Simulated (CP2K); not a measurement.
# C2H5AlGe (SMILES [CH]1=[CH][GeH2][AlH]1): GFN1-xTB

What is the energy difference between two shapes of C2H5AlGe at GFN1-xTB? 

The results are computed with CP2K 2026.2.

2 further runs of the same task are left out: 2 set aside as unsound or not needed.

## 1. The structure to begin with

C2H5AlGe: 9 atoms, total charge 0, spin state singlet. As SMILES, `[CH]1=[CH][GeH2][AlH]1`. The shape comes from GFN2-xTB, which is rough for such elements, and wasn't checked as a minimum.

Bond lengths: C1–C2 1.350 Å, C2–Ge3 2.007 Å, C1–Al4 1.973 Å, Ge3–Al4 2.444 Å, C1–H5 1.088 Å, C2–H6 1.085 Å, Ge3–H7 1.530 Å, Ge3–H8 1.531 Å, Al4–H9 1.561 Å. Some angles: C1–C2–Ge3 116.1°, C2–C1–Al4 96.0°, C2–Ge3–Al4 67.7°, C1–Al4–Ge3 80.2°, C1–C2–H6 121.3°, Ge3–C2–H6 122.6°, C2–C1–H5 121.1°, Al4–C1–H5 142.9°, C2–Ge3–H7 104.9°, C2–Ge3–H8 104.7°.

## 2. A single-point energy at GFN1-xTB

The input, molecule.pdb:

```
HETATM    1 C    MOL A   1      -0.329   1.408  -0.114  1.00  0.00           C
HETATM    2 C    MOL A   1       0.735   0.590  -0.257  1.00  0.00           C
HETATM    3 Ge   MOL A   1       0.402  -1.359   0.090  1.00  0.00          GE
HETATM    4 Al   MOL A   1      -1.612  -0.006   0.385  1.00  0.00          AL
HETATM    5 H    MOL A   1      -0.241   2.479  -0.282  1.00  0.00           H
HETATM    6 H    MOL A   1       1.708   0.975  -0.543  1.00  0.00           H
HETATM    7 H    MOL A   1       0.955  -2.077  -1.143  1.00  0.00           H
HETATM    8 H    MOL A   1       1.487  -1.766   1.091  1.00  0.00           H
HETATM    9 H    MOL A   1      -3.105  -0.244   0.774  1.00  0.00           H
END
```

The input, molecule.inp:

```
&GLOBAL
    PROJECT molecule
    RUN_TYPE ENERGY
    PRINT_LEVEL MEDIUM
&END GLOBAL

&FORCE_EVAL
    METHOD QUICKSTEP
    &DFT
        &QS
            METHOD XTB
            EPS_DEFAULT 1.0E-10
            &XTB
                GFN_TYPE 1
                CHECK_ATOMIC_CHARGES F
            &END XTB
        &END QS
        &POISSON
            PERIODIC NONE
            POISSON_SOLVER ANALYTIC
        &END POISSON
        &SCF
            SCF_GUESS ATOMIC
            EPS_SCF 1.0E-06
            MAX_SCF 40
            &OT
                MINIMIZER DIIS
                PRECONDITIONER FULL_ALL
            &END OT
            &OUTER_SCF
                EPS_SCF 1.0E-06
                MAX_SCF 10
            &END OUTER_SCF
        &END SCF
        &PRINT
            &MOMENTS
                PERIODIC F
                REFERENCE COM
                MAX_MOMENT 1
            &END MOMENTS
            &MO_CUBES
                NLUMO 3
                NHOMO -1
                WRITE_CUBE F
            &END MO_CUBES
            &HIRSHFELD OFF
            &END HIRSHFELD
        &END PRINT
    &END DFT
    &SUBSYS
        &CELL
            ABC 14.8 14.6 12.2
            PERIODIC NONE
        &END CELL
        &TOPOLOGY
            COORD_FILE_NAME molecule.pdb
            COORD_FILE_FORMAT PDB
            CONN_FILE_FORMAT OFF
            &CENTER_COORDINATES
            &END CENTER_COORDINATES
        &END TOPOLOGY
    &END SUBSYS
&END FORCE_EVAL
```

The run is started by

```console
OMP_NUM_THREADS=1 cp2k.psmp -i molecule.inp > molecule.out 2>&1
```

Standard output:

```text
CP2K| version string:                                       CP2K version 2026.2
[...]
 GLOBAL| Method name                                                        CP2K
[...]
 GLOBAL| Run type                                                         ENERGY
[...]
                             - Atoms:                                          9
[...]
                             - Spherical basis functions:                     36
[...]
 Number of electrons:                                                         20
[...]
     1 OT DIIS     0.15E+00    0.0     0.17332400        -9.6247355709 -9.62E+00
[...]
    28 OT DIIS     0.15E+00    0.0     0.00000063        -9.7696692121 -2.68E-11
  *** SCF run converged in    28 steps ***
[...]
 TB_DIPOLE| Moment [Debye]         -1.48355515       0.74832287       0.24804949
 TB_DIPOLE| Derivative [a.u.]       0.00000000       0.00000000       0.00000000
[...]
 ENERGY| Total FORCE_EVAL ( QS ) energy [hartree]             -9.769669212108388
[...]
```

Run time: 1.2 s. Hardware: 1 thread of Intel Xeon 6975P-C (Granite Rapids), shared host; peak memory 0.2 GiB.

## 3. The distorted shape at the same level

The input, molecule.pdb:

```
HETATM    1 C    MOL A   1      -0.316   1.444  -0.157  1.00  0.00           C
HETATM    2 C    MOL A   1       0.768   0.571  -0.252  1.00  0.00           C
HETATM    3 Ge   MOL A   1       0.308  -1.369   0.032  1.00  0.00          GE
HETATM    4 Al   MOL A   1      -1.576  -0.044   0.392  1.00  0.00          AL
HETATM    5 H    MOL A   1      -0.300   2.453  -0.281  1.00  0.00           H
HETATM    6 H    MOL A   1       1.698   1.052  -0.567  1.00  0.00           H
HETATM    7 H    MOL A   1       0.952  -2.052  -1.125  1.00  0.00           H
HETATM    8 H    MOL A   1       1.462  -1.741   1.137  1.00  0.00           H
HETATM    9 H    MOL A   1      -3.094  -0.161   0.808  1.00  0.00           H
END
```

Changes to molecule.inp since step 2:

```diff
@@ -34,2 +34,3 @@
         &END SCF
+        # extra output
         &PRINT
@@ -50,4 +51,5 @@
     &SUBSYS
+        # box in angstrom
         &CELL
-            ABC 14.8 14.6 12.2
+            ABC 14.8 14.5 12.3
             PERIODIC NONE
```

The run is started by

```console
OMP_NUM_THREADS=1 cp2k.psmp -i molecule.inp > molecule.out 2>&1
```

Standard output:

```text
CP2K| version string:                                       CP2K version 2026.2
[...]
 GLOBAL| Method name                                                        CP2K
[...]
 GLOBAL| Run type                                                         ENERGY
[...]
                             - Atoms:                                          9
[...]
                             - Spherical basis functions:                     36
[...]
 Number of electrons:                                                         20
[...]
     1 OT DIIS     0.15E+00    0.0     0.18694805        -9.5922330903 -9.59E+00
[...]
    31 OT DIIS     0.15E+00    0.0     0.00000094        -9.7555687770 -2.65E-11
  *** SCF run converged in    31 steps ***
[...]
 TB_DIPOLE| Moment [Debye]         -1.36711996       0.33429699       0.08265508
 TB_DIPOLE| Derivative [a.u.]       0.00000000       0.00000000       0.00000000
[...]
 ENERGY| Total FORCE_EVAL ( QS ) energy [hartree]             -9.755568776961688
[...]
```

Run time: 1.3 s. Hardware: 1 thread of Intel Xeon 6975P-C (Granite Rapids), shared host; peak memory 0.2 GiB.

## 4. Summary of results

Level: GFN1-xTB.

```
                                                  quantity         value
                                 first shape: total energy   -9.76967 Eh
    first shape: dipole moment (from atomic charges alone)        1.68 D
                                  first shape: HOMO energy     -11.10 eV
                            first shape: dispersion energy  -7.60 kJ/mol
                             distorted shape: total energy   -9.75557 Eh
distorted shape: dipole moment (from atomic charges alone)        1.41 D
                              distorted shape: HOMO energy     -11.08 eV
                        distorted shape: dispersion energy  -7.63 kJ/mol
                    energy change with the atoms displaced      0.384 eV
```

**Reading.** With the atoms displaced the energy rises by 0.38 eV (8.8 kcal/mol). The first shape isn't relaxed at this level, so the change isn't measured from a minimum. The dipole (first shape) comes from point charges on the atoms alone, without atomic dipoles, so it is partial. The dipole (distorted shape) comes from point charges on the atoms alone, without atomic dipoles, so it is partial.
